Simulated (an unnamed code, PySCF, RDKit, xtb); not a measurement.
# AlCl2O−: a search for the lowest isomer, part 2 of 2

Only the formula AlCl2O− is given (charge -1). Aim: find the structure of lowest free energy at 298.15 K, then its properties.

xtb, the unnamed code and PySCF; isolated molecules. Earlier steps stand in the parts before.

### 14 Frequencies after a tight-binding relaxation (GFN2-xTB)

start.xyz

```xyz
4
c379
Al     0.196655    -0.533121     0.155094
Cl    -0.906764    -2.415039     0.383891
Cl    -1.073342     0.672306    -1.166099
O      1.638901    -0.122046     0.818894
```

Command:

```bash
$ xtb start.xyz --gfn 2 --ohess tight --chrg -1
```

What it wrote (excerpt; [...] marks lines left out):

```text
* xtb version 6.7.1
[...]
          :  # basis functions                  34          :
[...]
          :  # electrons                        24          :
[...]
          :  Hamiltonian                  GFN2-xTB          :
[...]
          :  net charge                         -1          :
          :  unpaired electrons                  0          :
[...]
   *** convergence criteria satisfied after 14 iterations ***
[...]
   *** GEOMETRY OPTIMIZATION CONVERGED AFTER 6 ITERATIONS ***
[...]
   *** convergence criteria satisfied after 3 iterations ***
[...]
         ::                     SUMMARY                     ::
         :::::::::::::::::::::::::::::::::::::::::::::::::::::
         :: total energy             -14.653252486942 Eh    ::
         :: gradient norm              0.000487884062 Eh/a0 ::
         :: HOMO-LUMO gap              4.042513410498 eV    ::
         ::.................................................::
         :: SCC energy               -14.692519184316 Eh    ::
         :: -> isotropic ES            0.199092179014 Eh    ::
         :: -> anisotropic ES          0.003815793359 Eh    ::
         :: -> anisotropic XC         -0.002749013390 Eh    ::
         :: -> dispersion             -0.003111129641 Eh    ::
         :: repulsion energy           0.039266697374 Eh    ::
         :: add. restraining           0.000000000000 Eh    ::
         :: total charge              -1.000000000000 e     ::
         :::::::::::::::::::::::::::::::::::::::::::::::::::::
[...]
        12        2.0000           -0.2069878              -5.6324 (HOMO)
        13                         -0.0584281              -1.5899 (LUMO)
[...]
     #   Z          covCN         q      C6AA      α(0)
     1  13 Al       2.269     0.345   115.384    23.424
     2  17 Cl       0.770    -0.353   110.391    16.072
     3  17 Cl       0.770    -0.353   110.391    16.072
     4   8 O        0.735    -0.638    27.137     6.981
[...]
molecular dipole:
                 x           y           z       tot (Debye)
 q only:       -0.497       0.969      -0.356
   full:       -0.492       0.970      -0.355       2.908
molecular quadrupole (traceless):
[...]
          | TOTAL ENERGY              -14.653252486942 Eh   |
          | TOTAL ENTHALPY            -14.641528873931 Eh   |
          | TOTAL FREE ENERGY         -14.677094141773 Eh   |
          | GRADIENT NORM               0.000487860237 Eh/α |
[...]
```

### 15 Electronic excitations (TD-B3LYP/def2-SVPD)

An in-house driver calls PySCF's response routines at TD-B3LYP/def2-SVPD; it has no typed input.

What it wrote:

```text
coarse grid: 5960 points
cycle   1  E = -1237.4945206137  dE =  1.965e-01  |g| = 1.130e+00  |ddm| = 2.401e+00
cycle   2  E = -1231.9705560681  dE =  5.524e+00  |g| = 3.317e+00  |ddm| = 5.223e+01
cycle   3  E = -1237.7079080869  dE = -5.737e+00  |g| = 5.056e-01  |ddm| = 5.218e+01
cycle   4  E = -1237.7732926008  dE = -6.538e-02  |g| = 2.857e-01  |ddm| = 9.011e-01
cycle   5  E = -1237.7956949688  dE = -2.240e-02  |g| = 3.309e-02  |ddm| = 4.071e-01
cycle   6  E = -1237.7959289863  dE = -2.340e-04  |g| = 2.013e-02  |ddm| = 6.559e-02
cycle   7  E = -1237.7960464919  dE = -1.175e-04  |g| = 4.799e-03  |ddm| = 2.290e-02
cycle   8  E = -1237.7960512197  dE = -4.728e-06  |g| = 1.487e-03  |ddm| = 3.335e-03
final grid: 46592 points
cycle   9  E = -1237.9371450765  dE =  2.392e-07  |g| = 6.672e-03  |ddm| = 1.863e-02
cycle  10  E = -1237.9370849135  dE =  6.016e-05  |g| = 1.821e-02  |ddm| = 1.711e-02
cycle  11  E = -1237.9371539310  dE = -6.902e-05  |g| = 1.041e-03  |ddm| = 1.328e-02
cycle  12  E = -1237.9371542108  dE = -2.798e-07  |g| = 9.091e-05  |ddm| = 1.387e-03
cycle  13  E = -1237.9371542128  dE = -2.017e-09  |g| = 3.456e-05  |ddm| = 1.759e-04
cycle  14  E = -1237.9371542131  dE = -3.699e-10  |g| = 7.510e-06  |ddm| = 5.053e-05
converged SCF energy = -1237.9371542131

Static polarisability (au): isotropic 70.471, principal 58.303 75.975 77.135

Singlet excitations
state   eV       nm        f      main configurations
  1   3.6912    335.9   0.02939   H->L 0.98
  2   3.9480    314.0   0.03062   H-1->L 0.98
  3   4.8482    255.7   0.00000   H->L+1 0.99
  4   4.9953    248.2   0.03633   H-2->L 0.79, H-1->L+1 0.19
  5   5.6158    220.8   0.02877   H->L+2 0.47, H-1->L+1 0.39, H-2->L 0.08
  6   5.7941    214.0   0.00379   H->L+4 0.79, H->L+3 0.19
  7   5.9379    208.8   0.00645   H->L+3 0.79, H->L+4 0.19
  8   5.9744    207.5   0.00000   H-1->L+2 0.98

Triplet excitations (Tamm-Dancoff, eV): 3.4578 3.5994 4.3963
```

The roots found:

| excited state | energy (eV) | strength |
| --- | --- | --- |
| 1 | 3.691 | 0.0294 |
| 2 | 3.948 | 0.0306 |
| 3 | 4.848 | 0.0000 |
| 4 | 4.995 | 0.0363 |
| 5 | 5.616 | 0.0288 |
| 6 | 5.794 | 0.0038 |
| 7 | 5.938 | 0.0065 |
| 8 | 5.974 | 0.0000 |

### 16 NMR shieldings (GIAO PBE0/pcSseg-1)

An in-house driver calls PySCF's response routines at GIAO PBE0/pcSseg-1; it has no typed input.

What it wrote:

```text
coarse grid: 5960 points
cycle   1  E = -1237.4226494286  dE =  1.949e-01  |g| = 1.130e+00  |ddm| = 2.047e+00
cycle   2  E = -1233.5603275324  dE =  3.862e+00  |g| = 3.395e+00  |ddm| = 5.443e+00
cycle   3  E = -1237.6606512856  dE = -4.100e+00  |g| = 3.670e-01  |ddm| = 5.193e+00
cycle   4  E = -1237.6942927091  dE = -3.364e-02  |g| = 2.028e-01  |ddm| = 5.911e-01
cycle   5  E = -1237.7026832842  dE = -8.391e-03  |g| = 2.847e-02  |ddm| = 1.991e-01
cycle   6  E = -1237.7028496311  dE = -1.663e-04  |g| = 1.395e-02  |ddm| = 3.197e-02
cycle   7  E = -1237.7028897985  dE = -4.017e-05  |g| = 5.570e-03  |ddm| = 1.061e-02
cycle   8  E = -1237.7028958069  dE = -6.008e-06  |g| = 1.869e-03  |ddm| = 3.770e-03
final grid: 46592 points
cycle   9  E = -1237.7336322490  dE =  1.602e-05  |g| = 1.448e-02  |ddm| = 1.400e-02
cycle  10  E = -1237.7334043197  dE =  2.279e-04  |g| = 3.647e-02  |ddm| = 3.587e-02
cycle  11  E = -1237.7336713429  dE = -2.670e-04  |g| = 1.266e-03  |ddm| = 2.706e-02
cycle  12  E = -1237.7336716039  dE = -2.609e-07  |g| = 2.144e-04  |ddm| = 1.036e-03
cycle  13  E = -1237.7336716160  dE = -1.216e-08  |g| = 2.660e-05  |ddm| = 2.465e-04
cycle  14  E = -1237.7336716162  dE = -1.662e-10  |g| = 1.072e-05  |ddm| = 3.009e-05
converged SCF energy = -1237.7336716162

GIAO shielding tensors (ppm)
atom      isotropic    diamagn.    paramagn.     s11        s22        s33       span
  0 Al     453.789     795.342    -341.553    322.874    395.973    642.521    319.646
  1 Cl     951.323    1149.433    -198.110    867.726    895.398   1090.846    223.120
  2 Cl     951.325    1149.892    -198.567    867.728    895.400   1090.847    223.119
  3 O       84.393     394.504    -310.111    -99.145     98.267    254.057    353.202
```

Isotropic shieldings, averaged over atoms that the bond graph makes equivalent (absolute, not shifts):

| atoms | shielding (ppm) |
| --- | --- |
| Al1 | 453.8 |
| Cl2, Cl3 | 951.3 |
| O4 | 84.4 |

### 17 One electron fewer at the same geometry (PBE0/def2-TZVPD)

input.yaml

```yaml
crystal:
  periodic: [false, false, false]
  atoms:
    - {symbol: Al, position_ang: [0.196655, -0.533121, 0.155094]}
    - {symbol: Cl, position_ang: [-0.906764, -2.415039, 0.383891]}
    - {symbol: Cl, position_ang: [-1.073342, 0.672306, -1.166099]}
    - {symbol: O, position_ang: [1.638901, -0.122046, 0.818894]}
basis:
  gaussian:
    orbitals: def2-TZVPD
magnetization:
  spin_polarized: true
  initial_magnetization: 1
hamiltonian:
  xc: pbe0
```

Command:

```bash
$ dft run input.yaml --threads 1 --pin off --max-ram 2610MiB --events-out events.jsonl --progress --plain --runs-dir runs
```

What it wrote:

```text
Warning: RAYON_NUM_THREADS=1 ignored (pool sized by the plan → 1); use --threads N
[... 2 set-up lines as earlier in the session ...]
  parameter a = 0.25
  parameter kappa = 0.804
  parameter beta = 0.06672455060314922
  exchange = (1 - a)*pbe_x(kappa = kappa, mu = beta*pi^2/3) + a*exact_x
  correlation = pbe_c(beta = beta)
1094 factors; their error is unknown
mean field evaluation 1: about -33666.2267 eV, gradient 5.3e1 eV
mean field evaluation 2: about -33463.1674 eV, gradient 1.3e2 eV
mean field evaluation 4: about -33676.9129 eV, gradient 2.4e1 eV
mean field evaluation 8: about -33679.9293 eV, gradient 5.0e-1 eV
mean field evaluation 16: about -33680.0069 eV, gradient 1.4e-3 eV
mean field evaluation 32: about -33679.9998 eV, gradient 1.3e0 eV
mean field -33680.00689237 eV, -1237.7174241659 hartree, gradient 1.0e-5 eV, S^2 0.753585; 2 other end points of the search recorded, 0 dependent functions left out
reference -33680.00694319 eV, -1237.7174260337 hartree; 28, 27 occupied and 147, 148 virtual orbitals, 1094 factors
Total energy: -33680.00694319 eV, -1237.7174260337 hartree
```

Wall time 9.9 s (1 thread of AMD EPYC 9B45 (Zen 5), shared host); peak memory 0.75 GiB.

Difference from the parent: 3.94 eV.

### 18 The triplet at the same geometry (PBE0/def2-TZVPD)

input.yaml: that of step 17 with these lines changed.

```diff
@@ -10,6 +10,7 @@
     orbitals: def2-TZVPD
+total_charge: -1
 magnetization:
   spin_polarized: true
-  initial_magnetization: 1
+  initial_magnetization: 2
 hamiltonian:
-  xc: pbe0
+  xc: {name: PBE0}
```

Command:

```bash
$ dft run input.yaml --threads 1 --pin off --max-ram 2610MiB --events-out events.jsonl --progress --plain --runs-dir runs
```

What it wrote (excerpt; [...] marks lines left out):

```text
Warning: RAYON_NUM_THREADS=1 ignored (pool sized by the plan → 1); use --threads N
[... 7 set-up lines as earlier in the session ...]
1094 factors; their error is unknown
mean field evaluation 1: about -33670.9954 eV, gradient 3.8e1 eV
mean field evaluation 2: about -33476.4305 eV, gradient 1.3e2 eV
mean field evaluation 4: about -33678.2995 eV, gradient 1.9e1 eV
mean field evaluation 8: about -33680.4097 eV, gradient 6.5e-1 eV
mean field evaluation 16: about -33680.4891 eV, gradient 8.5e-4 eV
mean field evaluation 32: about -33680.2980 eV, gradient 2.0e0 eV
mean field -33680.48911043 eV, -1237.7351453527 hartree, gradient 5.3e-6 eV, S^2 2.004047; 5 other end points of the search recorded, 0 dependent functions left out
reference -33680.48914306 eV, -1237.7351465519 hartree; 29, 27 occupied and 146, 148 virtual orbitals, 1094 factors
Total energy: -33680.48914306 eV, -1237.7351465519 hartree
```

Wall time 12 s (1 thread of AMD EPYC 9B45 (Zen 5), shared host); peak memory 0.73 GiB.

It lies 3.46 eV above the singlet.

### 19 Stability of the closed-shell solution (PBE0/def2-SVP)

run.py

```python
from pyscf import gto, dft

mol = gto.M(
    atom=[
    ('Al', (0.196655, -0.533121, 0.155094)),
    ('Cl', (-0.906764, -2.415039, 0.383891)),
    ('Cl', (-1.073342, 0.672306, -1.166099)),
    ('O', (1.638901, -0.122046, 0.818894)),
],
    max_memory=1860,
    spin=0,
    charge=-1,
    basis='def2-svp',
    verbose=3,
)

calc0 = dft.RKS(mol, xc='pbe0')
calc0 = calc0.density_fit(auxbasis='def2-universal-jkfit')
calc0.grids.level = 3
calc0.max_cycle = 100
calc0.kernel()
if not calc0.converged:
    calc0 = calc0.newton().run(calc0.mo_coeff, calc0.mo_occ)

e_final = calc0.e_tot
print('E = %.10f Eh' % e_final)
mo_i, mo_e, stable_i, stable_e = calc0.stability(internal=True, external=True, return_status=True)
print('stable: internal', stable_i, 'external', stable_e)
```

Command:

```bash
$ OMP_NUM_THREADS=1 python run.py
```

What it wrote:

```text
converged SCF energy = -1237.34648788567
E = -1237.3464878857 Eh
<class 'pyscf.df.df_jk.DFRKS'> wavefunction is stable in the internal stability analysis
<class 'pyscf.df.df_jk.DFRKS'> wavefunction is stable in the real -> complex stability analysis
<class 'pyscf.df.df_jk.DFRKS'> wavefunction is stable in the RHF/RKS -> UHF/UKS stability analysis
stable: internal True external True
```

### 20 Results

The summary covers parts 1 to 2.

| quantity | value |
| --- | --- |
| lowest structure found | [O-][Al]([Cl])[Cl], singlet, C2v |
| next finalist | [O-][Al]([Cl])[Cl], triplet, 55.0 kcal/mol higher in G |
| share at equilibrium, among the finalists | 100.0 % |
| funnel | 11 starts, 3 minima at GFN2-xTB, 3 screening runs, 2 relaxed, 2 ranked |
| harmonic wavenumbers, lowest and highest (B3LYP-D3(BJ)/def2-SVPD) | 155 and 1015 cm⁻¹ |
| rotational constants, same geometry | 0.1299, 0.07951, 0.04932 cm⁻¹ |
| HOMO energy (PBE0/def2-TZVPD) | -2.03 eV |
| LUMO energy (PBE0/def2-TZVPD) | 2.90 eV |
| HOMO–LUMO gap (to an unbound level, set by the basis) (PBE0/def2-TZVPD) | 4.94 eV |
| lowest excitation (TD-B3LYP/def2-SVPD) | 3.69 eV (f = 0.029) |
| strongest of the states computed, same level | 5.00 eV (f = 0.036) |
| lowest triplet excitation, same level, Tamm-Dancoff | 3.46 eV |
| vertical detachment energy | 3.94 eV |
| vertical triplet less singlet | +3.46 eV |

What this shows: `[O-][Al]([Cl])[Cl]` comes out lowest. In an anion, excitations above the detachment energy lie in the continuum and hang on the basis, so they needn't be bound states. Lowest found is not proven lowest: the search is finite, and each finalist counts with one conformer.
